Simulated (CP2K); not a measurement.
# CH3BCl2O (methoxydichloroborane): PBE/DZVP-MOLOPT-SR-GTH (core potential)

What is the vertical ionisation energy of CH3BCl2O (methoxydichloroborane) at PBE/DZVP-MOLOPT-SR-GTH (core potential)? 

The calculation is run with CP2K 2026.2.

1 further run of the same task is left out (set aside as unsound or not needed).

### Step 1. Starting point

The species is CH3BCl2O (8 atoms), meant as a singlet with charge 0. SMILES: `COB(Cl)Cl`. The shape is that of a PBE0-D4/def2-TZVP optimisation.

Bond lengths: C1–O2 1.417 Å, O2–B3 1.331 Å, B3–Cl4 1.752 Å, B3–Cl5 1.763 Å, C1–H6 1.090 Å, C1–H7 1.091 Å, C1–H8 1.091 Å. Angles: C1–O2–B3 126.0°, O2–B3–Cl4 118.1°, O2–B3–Cl5 123.2°, Cl4–B3–Cl5 118.7°, O2–C1–H6 107.8°, O2–C1–H7 111.7°, O2–C1–H8 108.7°, H6–C1–H7 109.9°, H6–C1–H8 109.2°, H7–C1–H8 109.6°.

### Step 2. The energy at PBE/DZVP-MOLOPT-SR-GTH (core potential)

File calc.inp:

```
&GLOBAL
    PROJECT_NAME calc
    RUN_TYPE ENERGY
    PRINT_LEVEL MEDIUM
&END GLOBAL

&FORCE_EVAL
    METHOD QS
    &DFT
        BASIS_SET_FILE_NAME BASIS_MOLOPT
        POTENTIAL_FILE_NAME GTH_POTENTIALS
        CHARGE 0
        MULTIPLICITY 1
        ! Quickstep
        &QS
            METHOD GPW
            EPS_DEFAULT 1.0E-10
        &END QS
        ! plane-wave cutoff in Ry
        &MGRID
            CUTOFF 400
            REL_CUTOFF 50
            NGRIDS 4
        &END MGRID
        ! cluster boundary conditions
        &POISSON
            PERIODIC NONE
            POISSON_SOLVER MULTIPOLE
        &END POISSON
        ! SCF settings
        &SCF
            SCF_GUESS ATOMIC
            EPS_SCF 1.0E-06
            MAX_SCF 40
            &OT ON
                MINIMIZER DIIS
                PRECONDITIONER FULL_ALL
            &END OT
            &OUTER_SCF
                EPS_SCF 1.0E-06
                MAX_SCF 10
            &END OUTER_SCF
        &END SCF
        &XC
            &XC_FUNCTIONAL PBE
            &END XC_FUNCTIONAL
        &END XC
        ! extra output
        &PRINT
            &MOMENTS
                PERIODIC F
                REFERENCE COM
                MAX_MOMENT 1
            &END MOMENTS
            &MO_CUBES
                NLUMO 1
                NHOMO -1
                WRITE_CUBE F
            &END MO_CUBES
            &HIRSHFELD OFF
            &END HIRSHFELD
        &END PRINT
    &END DFT
    &SUBSYS
        &CELL
            ABC [angstrom] 8.7 10.6 11.3
            PERIODIC NONE
        &END CELL
        &COORD
            C      4.560350     4.306750     7.311600
            O      4.733450     4.403750     5.908900
            B      4.946350     5.524350     5.223700
            Cl     5.116250     5.406550     3.483600
            Cl     5.065150     7.111550     5.981600
            H      5.185450     3.488450     7.668500
            H      4.837550     5.232850     7.816400
            H      3.514550     4.075450     7.519400
        &END COORD
        &KIND C
            BASIS_SET DZVP-MOLOPT-SR-GTH-q4
            POTENTIAL GTH-PBE-q4
        &END KIND
        &KIND O
            BASIS_SET DZVP-MOLOPT-SR-GTH-q6
            POTENTIAL GTH-PBE-q6
        &END KIND
        &KIND B
            BASIS_SET DZVP-MOLOPT-SR-GTH-q3
            POTENTIAL GTH-PBE-q3
        &END KIND
        &KIND Cl
            BASIS_SET DZVP-MOLOPT-SR-GTH-q7
            POTENTIAL GTH-PBE-q7
        &END KIND
        &KIND H
            BASIS_SET DZVP-MOLOPT-SR-GTH-q1
            POTENTIAL GTH-PBE-q1
        &END KIND
    &END SUBSYS
&END FORCE_EVAL
```

The run is started by

```bash
$ OMP_NUM_THREADS=1 cp2k.psmp -i calc.inp -o calc.out
```

Standard output:

```text
CP2K| version string:                                       CP2K version 2026.2
[...]
 GLOBAL| Method name                                                        CP2K
[...]
 GLOBAL| Run type                                                         ENERGY
[...]
 DFT| Spin restricted Kohn-Sham (RKS) calculation                            RKS
 DFT| Multiplicity                                                             1
[...]
 DFT| Charge                                                                   0
[...]
 FUNCTIONAL| PBE:
 QS| Method:                                                                 GPW
[...]
 QS| Density cutoff [a.u.]:                                                200.0
[...]
 QS| Relative density cutoff [a.u.]:                                        25.0
[...]
                             - Atoms:                                          8
[...]
                             - Spherical basis functions:                     80
[...]
 Number of electrons:                                                         30
[...]
     1 OT DIIS     0.15E+00    0.9     0.19051700       -53.7997451712 -5.38E+01
[...]
    25 OT DIIS     0.15E+00    1.0     0.00000071       -56.3928506099 -2.74E-11
  *** SCF run converged in    25 steps ***
[...]
  Overlap energy of the core charge distribution:               0.00000267663395
  Self energy of the core charge distribution:               -132.57961146079913
  Core Hamiltonian energy:                                     35.23286784669968
  Hartree energy:                                              54.21715954063954
  Exchange-correlation energy:                                -13.26326921305219
  Total energy:                                               -56.39285060987814
[...]
                     Mulliken Population Analysis
 #  Atom  Element  Kind  Atomic population                           Net charge
       1     C        1          4.140336                             -0.140336
       2     O        2          6.056975                             -0.056975
       3     B        3          2.905905                              0.094095
       4     Cl       4          7.075796                             -0.075796
       5     Cl       4          7.086358                             -0.086358
       6     H        5          0.909646                              0.090354
       7     H        5          0.915984                              0.084016
       8     H        5          0.909000                              0.091000
 # Total charge                             30.000000                 -0.000000
[...]
  Dipole moment [Debye]
    X= -0.3582284E+00 Y= -0.7458300E+00 Z=  0.2150570E+01  Total=      2.3042444
[...]
 HOMO - LUMO gap [eV] :    6.193905
 ENERGY| Total FORCE_EVAL ( QS ) energy [hartree]            -56.392850609878138
[...]
```

Wall time 26 s (1 thread of Arm Neoverse V2, shared host); peak memory 0.77 GiB.

### Step 3. The doublet cation at the same level

File molecule.xyz:

```xyz
8

C     -0.173000    -0.644100     0.940400
O      0.000100    -0.547100    -0.462300
B      0.213000     0.573500    -1.147500
Cl     0.382900     0.455700    -2.887600
Cl     0.331800     2.160700    -0.389600
H      0.452100    -1.462400     1.297300
H      0.104200     0.282000     1.445200
H     -1.218800    -0.875400     1.148200
```

File qs.inp:

```
&global
    project_name qs
    run_type ENERGY
    print_level MEDIUM
&end

&force_eval
    method Quickstep
    &dft
        basis_set_file_name BASIS_MOLOPT
        potential_file_name GTH_POTENTIALS
        charge 1
        multiplicity 2
        lsd T
        # Quickstep
        &qs
            method GPW
            eps_default 1.0E-10
        &end
        &mgrid
            cutoff 400
            rel_cutoff 50
            ngrids 4
        &end
        &poisson
            periodic NONE
            poisson_solver MULTIPOLE
        &end
        # SCF settings
        &scf
            scf_guess ATOMIC
            eps_scf 1.0E-06
            max_scf 50
            &ot
                minimizer DIIS
                preconditioner FULL_ALL
            &end
            &outer_scf
                eps_scf 1.0E-06
                max_scf 10
            &end
        &end
        # exchange and correlation
        &xc
            &xc_functional PBE
            &end
        &end
        # extra output
        &print
            &moments
                periodic F
                reference COM
                max_moment 1
            &end
            &mo_cubes
                nlumo 5
                nhomo -1
                write_cube F
            &end
            &hirshfeld OFF
            &end
        &end
    &end
    # structure
    &subsys
        # box in angstrom
        &cell
            abc 8.7 10.6 11.3
            periodic NONE
        &end
        &topology
            coord_file_name molecule.xyz
            coord_file_format XYZ
            &center_coordinates
            &end
        &end
        &kind C
            basis_set DZVP-MOLOPT-SR-GTH-q4
            potential GTH-PBE-q4
        &end
        &kind O
            basis_set DZVP-MOLOPT-SR-GTH-q6
            potential GTH-PBE-q6
        &end
        &kind B
            basis_set DZVP-MOLOPT-SR-GTH-q3
            potential GTH-PBE-q3
        &end
        &kind Cl
            basis_set DZVP-MOLOPT-SR-GTH-q7
            potential GTH-PBE-q7
        &end
        &kind H
            basis_set DZVP-MOLOPT-SR-GTH-q1
            potential GTH-PBE-q1
        &end
    &end
&end
```

The run is started by

```bash
$ OMP_NUM_THREADS=1 cp2k.psmp -i qs.inp > qs.out 2>&1
```

Standard output:

```text
CP2K| version string:                                       CP2K version 2026.2
[...]
 GLOBAL| Method name                                                        CP2K
[...]
 GLOBAL| Run type                                                         ENERGY
[...]
 DFT| Spin unrestricted (spin-polarized) Kohn-Sham calculation               UKS
 DFT| Multiplicity                                                             2
[...]
 DFT| Charge                                                                   1
[...]
 FUNCTIONAL| PBE:
 QS| Method:                                                                 GPW
[...]
 QS| Density cutoff [a.u.]:                                                200.0
[...]
 QS| Relative density cutoff [a.u.]:                                        25.0
[...]
                             - Atoms:                                          8
[...]
                             - Spherical basis functions:                     80
[...]
 Number of electrons:                                                         15
[...]
     1 OT DIIS     0.15E+00    1.5     0.09464333       -53.6292326516 -5.36E+01
[...]
    47 OT DIIS     0.15E+00    1.7     0.00000043       -56.0062022260 -1.34E-09
  *** SCF run converged in    47 steps ***
[...]
  Overlap energy of the core charge distribution:               0.00000267663395
  Self energy of the core charge distribution:               -132.57961146079913
  Core Hamiltonian energy:                                     34.83651703869304
  Hartree energy:                                              54.63577397648478
  Exchange-correlation energy:                                -12.89888445697670
  Total energy:                                               -56.00620222596405
[...]
                     Mulliken Population Analysis
 #  Atom  Element  Kind  Atomic population (alpha,beta) Net charge  Spin moment
       1     C        1         2.044911     1.993391    -0.038302     0.051521
       2     O        2         3.086286     2.870883     0.042831     0.215403
       3     B        3         1.379607     1.430179     0.190214    -0.050573
       4     Cl       4         3.568418     3.182763     0.248819     0.385656
       5     Cl       4         3.558028     3.236054     0.205918     0.321974
       6     H        5         0.449710     0.428513     0.121777     0.021198
       7     H        5         0.451119     0.449545     0.099336     0.001574
       8     H        5         0.461920     0.408672     0.129408     0.053248
 # Total charge and spin       15.000000    14.000000     1.000000     1.000000
[...]
  Dipole moment [Debye]
    X= -0.5375125E+00 Y= -0.1254256E+01 Z=  0.2623330E+01  Total=      2.9570155
[...]
 WARNING : did not converge in ot_eigensolver
 number of iterations          299  exceeded maximum
 current gradient / target gradient   1.5591085989635691E-004  /    1.0000000000000001E-005
[...]
 HOMO - LUMO gap [eV] :    0.061616
 ENERGY| Total FORCE_EVAL ( QS ) energy [hartree]            -56.006202225964046
[...]
```

Wall time 2.7 min (1 thread of Arm Neoverse V2, shared host); peak memory 0.98 GiB.

### Step 4. Summary of results

At PBE/DZVP-MOLOPT-SR-GTH (core potential):

| quantity | value |
| --- | --- |
| singlet CH3BCl2O: total energy | -56.39285 Eh |
| singlet CH3BCl2O: dipole moment | 2.30 D |
| singlet CH3BCl2O: HOMO energy | -7.33 eV |
| singlet CH3BCl2O: LUMO energy | -1.14 eV |
| singlet CH3BCl2O: HOMO–LUMO gap | 6.19 eV |
| doublet cation: total energy | -56.00620 Eh |
| doublet cation: HOMO energy (highest over α and β) | -13.63 eV |
| doublet cation: LUMO energy (lowest over α and β) | -13.57 eV |
| doublet cation: ⟨S²⟩ | 0.753 |
| vertical ionisation energy (to the doublet cation) | 10.521 eV |

Removing an electron at fixed nuclei costs 10.52 eV (243 kcal/mol). The negative HOMO energy of the first species, 7.33 eV, lies 3.19 eV below that difference.
